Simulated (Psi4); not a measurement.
**TiF4 (SMILES [F][Ti]([F])([F])[F]) at wB97M-V/def2-SVP**

What is the energy change on altering one bond length of TiF4 at wB97M-V/def2-SVP? 

The calculation is run with Psi4 1.11.

5 further runs of the same task are left out: 3 that didn't finish, 2 set aside as unsound or not needed.

**1. Starting point**

The species is TiF4 (5 atoms), meant as a singlet with charge 0. SMILES: `[F][Ti]([F])([F])[F]`. The shape is that of a PBE0-D4/def2-TZVP optimisation.

Bond lengths: F1–Ti2 1.740 Å, Ti2–F3 1.740 Å, Ti2–F4 1.740 Å, Ti2–F5 1.740 Å. Angles: F1–Ti2–F3 109.5°, F1–Ti2–F4 109.5°, F1–Ti2–F5 109.5°, F3–Ti2–F4 109.5°, F3–Ti2–F5 109.5°, F4–Ti2–F5 109.5°.

**2. A single-point energy at wB97M-V/def2-SVP**

The input, job.dat:

```
memory 2200 mb

molecule m {
  0 1
  F      0.175050    -0.756690     1.556510
  Ti    -0.000010     0.000040     0.000020
  F     -1.250130     1.207040     0.079520
  F     -0.427660    -1.200750    -1.183680
  F      1.502740     0.750380    -0.452370
  units angstrom
  symmetry c1
}

set globals {
  puream true
  e_convergence 1e-09
  d_convergence 1e-08
  scf_type pk
  dft_radial_points 99
  dft_spherical_points 590
}

energy("wb97m-v/def2-SVP")
```

Launch:

```bash
$ psi4 job.dat job.out -n 1
```

job.out:

```text
[...]
  Running in c1 symmetry.
[...]
  Nuclear repulsion =  331.469148447918371
[...]
  Multiplicity = 1
[...]
  Nalpha       = 29
  Nbeta        = 29
[...]
    Number of basis functions: 87
[...]
   @RKS iter   1: -1248.09254351394384   -1.25451e+00   1.16785e-02 DIIS/ADIIS
[...]
   @RKS iter  12: -1248.54120495971642   -7.50333e-12   8.14984e-09 DIIS
[...]
    Orbital Energies [Eh]
    ---------------------
    Doubly Occupied:
       1A   -179.487135     2A    -24.933715     3A    -24.933687
       4A    -24.933683     5A    -24.933681     6A    -20.310371
       7A    -16.955723     8A    -16.955723     9A    -16.955722
      10A     -2.665608    11A     -1.767012    12A     -1.767010
      13A     -1.767009    14A     -1.295124    15A     -1.278628
      16A     -1.278625    17A     -1.278622    18A     -0.608316
      19A     -0.608315    20A     -0.608308    21A     -0.598332
      22A     -0.598323    23A     -0.578033    24A     -0.560338
      25A     -0.560337    26A     -0.560337    27A     -0.541790
      28A     -0.541787    29A     -0.541786
[...]
  @RKS Final Energy: -1248.54120495971642
   => Energetics <=
    Nuclear Repulsion Energy =            331.4691484479183714
    One-Electron Energy =               -2379.3455394145212267
    Two-Electron Energy =                 862.9067006573588969
    DFT Exchange-Correlation Energy =     -63.8120647645084631
    Empirical Dispersion Energy =           0.0000000000000000
    VV10 Nonlocal Energy =                  0.2405501140360444
    Total Energy =                      -1248.5412049597164241
[...]
 Multipole Moments:
 ------------------------------------------------------------------------------------
     Multipole            Electronic (a.u.)      Nuclear  (a.u.)        Total (a.u.)
 ------------------------------------------------------------------------------------
 L = 1.  Multiply by 2.5417464519 to convert [e a0] to [Debye]
 Dipole X            :         -0.0000162            0.0000083           -0.0000080
 Dipole Y            :          0.0001606           -0.0000372            0.0001234
 Dipole Z            :          0.0000735           -0.0000207            0.0000529
 Magnitude           :                                                    0.0001345
[...]
```

Run time: 1.8 min. Hardware: 1 thread of Intel Xeon Platinum 8259CL at 2.50GHz (Skylake/Cascade Lake), shared host; peak memory 1 GiB.

**3. The distorted shape**

The input, f4ti.json:

```json
{
  "schema_name": "qcschema_input",
  "schema_version": 1,
  "molecule": {
    "schema_name": "qcschema_molecule",
    "schema_version": 2,
    "symbols": ["F", "Ti", "F", "F", "F"],
    "geometry": [0.45199603, -1.08962364, 3.27684746, 0.12118058, 0.34038881, 0.33550765, -2.24120385, 2.62128824, 0.48574087, -0.80816027, -2.26908864, -2.23683102, 2.96096651, 1.75832591, -0.51938556],
    "molecular_charge": 0,
    "molecular_multiplicity": 1,
    "fix_symmetry": "c1",
    "fix_com": true,
    "fix_orientation": true
  },
  "driver": "energy",
  "model": {
    "method": "wb97m-v",
    "basis": "def2-SVP"
  },
  "keywords": {
    "puream": true,
    "e_convergence": 1e-09,
    "d_convergence": 1e-08,
    "scf_type": "pk",
    "dft_radial_points": 99,
    "dft_spherical_points": 590
  }
}
```

Launch:

```bash
$ psi4 --qcschema f4ti.json -n 1 --memory 2200MB
```

stdout:

```text
[...]
  Running in c1 symmetry.
[...]
  Nuclear repulsion =  320.404965706107077
[...]
  Multiplicity = 1
[...]
  Nalpha       = 29
  Nbeta        = 29
[...]
    Number of basis functions: 87
[...]
   @RKS iter   1: -1248.00945897982638   -1.31309e+00   1.19752e-02 ADIIS/DIIS
[...]
   @RKS iter  14: -1248.51149973398310   -4.77485e-12   4.85214e-09 DIIS
[...]
    Orbital Energies [Eh]
    ---------------------
    Doubly Occupied:
       1A   -179.528738     2A    -24.953826     3A    -24.953804
       4A    -24.953799     5A    -24.880316     6A    -20.347903
       7A    -16.993936     8A    -16.993579     9A    -16.993578
      10A     -2.691403    11A     -1.792939    12A     -1.792937
      13A     -1.778902    14A     -1.309192    15A     -1.296827
      16A     -1.296826    17A     -1.219245    18A     -0.624437
      19A     -0.624436    20A     -0.609302    21A     -0.603793
      22A     -0.603785    23A     -0.584243    24A     -0.569602
      25A     -0.569600    26A     -0.558991    27A     -0.521739
      28A     -0.492251    29A     -0.492250
[...]
  @RKS Final Energy: -1248.51149973398310
   => Energetics <=
    Nuclear Repulsion Energy =            320.4049657061070775
    One-Electron Energy =               -2356.7413133177142299
    Two-Electron Energy =                 851.3246735465343136
    DFT Exchange-Correlation Energy =     -63.7411731173139628
    Empirical Dispersion Energy =           0.0000000000000000
    VV10 Nonlocal Energy =                  0.2413474484037203
    Total Energy =                      -1248.5114997339831007
[...]
 Multipole Moments:
 ------------------------------------------------------------------------------------
     Multipole            Electronic (a.u.)      Nuclear  (a.u.)        Total (a.u.)
 ------------------------------------------------------------------------------------
 L = 1.  Multiply by 2.5417464519 to convert [e a0] to [Debye]
 Dipole X            :         -5.8033881            5.9383585            0.1349704
 Dipole Y            :        -16.2975352           16.6766706            0.3791354
 Dipole Z            :        -16.0648650           16.4385140            0.3736491
 Magnitude           :                                                    0.5491578
[...]
```

The result, in JSON:

```text
{
 "driver": "energy",
 "model": {
  "method": "wb97m-v",
  "basis": "def2-SVP"
 },
 "success": true,
 "return_result": -1248.511499733983,
 "properties": {
  "calcinfo_nbasis": 87,
  "calcinfo_nmo": 87,
  "calcinfo_nalpha": 29,
  "calcinfo_nbeta": 29,
  "calcinfo_natom": 5,
  "nuclear_repulsion_energy": 320.4049657061071,
  "return_energy": -1248.511499733983,
  "scf_one_electron_energy": -2356.7413133177142,
  "scf_two_electron_energy": 851.3246735465343,
  "scf_vv10_energy": 0.24134744840372033,
  "scf_xc_energy": -63.74117311731396,
  "scf_dipole_moment": [0.1349704313018112, 0.37913541475175094, 0.37364905309548035],
  "scf_total_energy": -1248.511499733983,
  "scf_iterations": 14
 }
}
```

Run time: 2 min. Hardware: 1 thread of Intel Xeon Platinum 8259CL at 2.50GHz (Skylake/Cascade Lake), shared host; peak memory 1 GiB.

**4. Summary of results**

Level: wB97M-V/def2-SVP.

```
                                                          quantity           value
                                         first shape: total energy  -1248.54120 Eh
                                        first shape: dipole moment          0.00 D
                                          first shape: HOMO energy       -14.74 eV
                                          first shape: LUMO energy        -0.72 eV
                                        first shape: HOMO–LUMO gap        14.03 eV
                                     distorted shape: total energy  -1248.51150 Eh
                                    distorted shape: dipole moment          1.40 D
                                      distorted shape: HOMO energy       -13.39 eV
                                      distorted shape: LUMO energy        -1.53 eV
                                    distorted shape: HOMO–LUMO gap        11.87 eV
energy change with the Ti2–F4 bond stretched from 1.740 to 2.000 Å        0.808 eV
```

What this shows: With the Ti2–F4 bond stretched from 1.740 to 2.000 Å the energy rises by 0.81 eV (78.0 kJ/mol). The first shape isn't relaxed at this level, so the change isn't measured from a minimum.
